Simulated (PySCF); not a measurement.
# One shape, several levels: singlet CaH+

We compute a comparison of 4 runs (BLYP/def2-TZVPP, r2SCAN/def2-TZVPP, revPBE/def2-TZVPP, wB97M-V/def2-TZVPP) of singlet CaH+. 

Program for the calculation: PySCF 2.14.0.

3 further runs of the same task are left out: 3 set aside as unsound or not needed.

### 1 The system as given

The species is CaH+ (2 atoms), meant as a singlet with charge +1. As SMILES of the parent species, `[CaH]`. Geometry: a GFN2-xTB relaxation, a rough one for these elements and not checked as a minimum. That shape belongs to the parent species and isn't relaxed for this state.

Bond lengths: Ca1–H2 2.030 Å.

### 2 The energy at BLYP/def2-TZVPP (run 1)

File calc.py:

```python
from pyscf import gto, dft

mol = gto.M(
    atom='''
Ca   0.000000   0.000000   0.000000
H    0.000000   0.000000   2.029880
''',
    basis='def2-tzvpp',
    verbose=4,
    max_memory=1860,
    spin=0,
    charge=1,
)

mf = dft.RKS(mol)
mf.xc = 'blyp'
mf.grids.level = 5
mf.conv_tol = 1e-10
mf.kernel()
if not mf.converged:
    mf = mf.newton().run(mf.mo_coeff, mf.mo_occ)

etot = mf.e_tot
print(f'total energy: {etot:.8f} hartree')
```

Command:

```sh
$ OMP_NUM_THREADS=1 python calc.py
```

Output:

```text
PySCF version 2.14.0

[... 72 lines left out ...]
converged SCF energy = -677.922840651384
total energy: -677.92284065 hartree
```

Run time: 2.5 s. Hardware: 1 thread of Arm Neoverse V1, shared host; peak memory 0.25 GiB.

### 3 The energy at r2SCAN/def2-TZVPP (run 2)

File calc.py:

```python
from pyscf import gto, dft

molecule = gto.M(
    atom='''
Ca   0.000000   0.000000   0.000000
H    0.000000   0.000000   2.029880
''',
    max_memory=1860,
    spin=0,
    charge=1,
    verbose=3,
    basis='def2-tzvpp',
)

calc0 = dft.RKS(molecule, xc='r2scan')
calc0.grids.level = 5
calc0.conv_tol = 1e-10
calc0.kernel()
if not calc0.converged:
    calc0 = calc0.newton().run(calc0.mo_coeff, calc0.mo_occ)

e_tot = calc0.e_tot
print('E(%s) = %.9f' % ('R2SCAN', e_tot))
```

Command:

```sh
$ OMP_NUM_THREADS=1 python calc.py
```

Output:

```text
converged SCF energy = -677.878122499904
E(R2SCAN) = -677.878122500
```

Run time: 3.9 s. Hardware: 1 thread of Arm Neoverse V1, shared host; peak memory 0.28 GiB.

### 4 A single-point energy at revPBE/def2-TZVPP (run 3)

File calc.py:

```python
from pyscf import gto, dft

mol = gto.M(
    atom='''
Ca       0.000000       0.000000       0.000000
H        0.000000       0.000000       2.029880
''',
    spin=0,
    max_memory=1860,
    basis='def2-tzvpp',
    charge=1,
    verbose=4,
)

mf = dft.RKS(mol, xc='revpbe')
mf.grids.level = 5
mf.conv_tol = 1e-10
mf.kernel()
if not mf.converged:
    mf = mf.newton().run(mf.mo_coeff, mf.mo_occ)

etot = mf.e_tot
print('E = %.10f Eh' % etot)
```

Command:

```sh
$ OMP_NUM_THREADS=1 python calc.py
```

Output:

```text
PySCF version 2.14.0

[... 72 lines left out ...]
converged SCF energy = -677.817799546045
E = -677.8177995460 Eh
```

It took 2.4 s on 1 thread of Arm Neoverse V1, shared host; peak memory 0.25 GiB.

### 5 The energy at wB97M-V/def2-TZVPP (run 4)

File job.py:

```python
from pyscf import gto, dft

system = gto.M(
    atom=[
    ('Ca', (0.000000, 0.000000, 0.000000)),
    ('H', (0.000000, 0.000000, 2.029880)),
],
    charge=1,
    verbose=4,
    basis='def2-tzvpp',
    max_memory=1860,
)

mf = dft.RKS(system)
mf.xc = 'wb97m-v'
mf.conv_tol = 1e-10
mf.nlcgrids.level = 1
mf.grids.level = 5
mf.kernel()
if not mf.converged:
    mf = mf.newton().run(mf.mo_coeff, mf.mo_occ)

energy = mf.e_tot
print(f'total energy: {energy:.8f} hartree')
```

Command:

```sh
$ OMP_NUM_THREADS=1 python job.py
```

Output:

```text
PySCF version 2.14.0

[... 80 lines left out ...]
converged SCF energy = -677.883405229135
total energy: -677.88340523 hartree
```

Run time: 9 s. Hardware: 1 thread of Arm Neoverse V1, shared host; peak memory 0.28 GiB.

### 6 The series

```tsv
run	level	nlc grid	energy (Eh)	HOMO energy (eV)	LUMO energy (eV)	HOMO–LUMO gap (eV)	wall time
1	BLYP/def2-TZVPP	–	-677.922841	-10.59	-8.15	2.43	2.5 s
2	r2SCAN/def2-TZVPP	–	-677.878122	-10.51	-7.00	3.51	3.9 s
3	revPBE/def2-TZVPP	–	-677.817800	-10.53	-7.97	2.56	2.4 s
4	wB97M-V/def2-TZVPP	1	-677.883405	-13.64	-5.99	7.65	9 s
```

### 7 What came out

| quantity | value |
| --- | --- |
| run 4: total energy | -677.88341 Eh |
| run 4: HOMO energy | -13.64 eV |
| run 4: LUMO energy | -5.99 eV |
| run 4: HOMO–LUMO gap | 7.65 eV |

**Reading.** The HOMO–LUMO gap runs from 2.43 eV (BLYP/def2-TZVPP) to 7.65 eV (wB97M-V/def2-TZVPP). Totals of different functionals can't be ranked against each other. All runs together took 18 s, the longest 9 s.
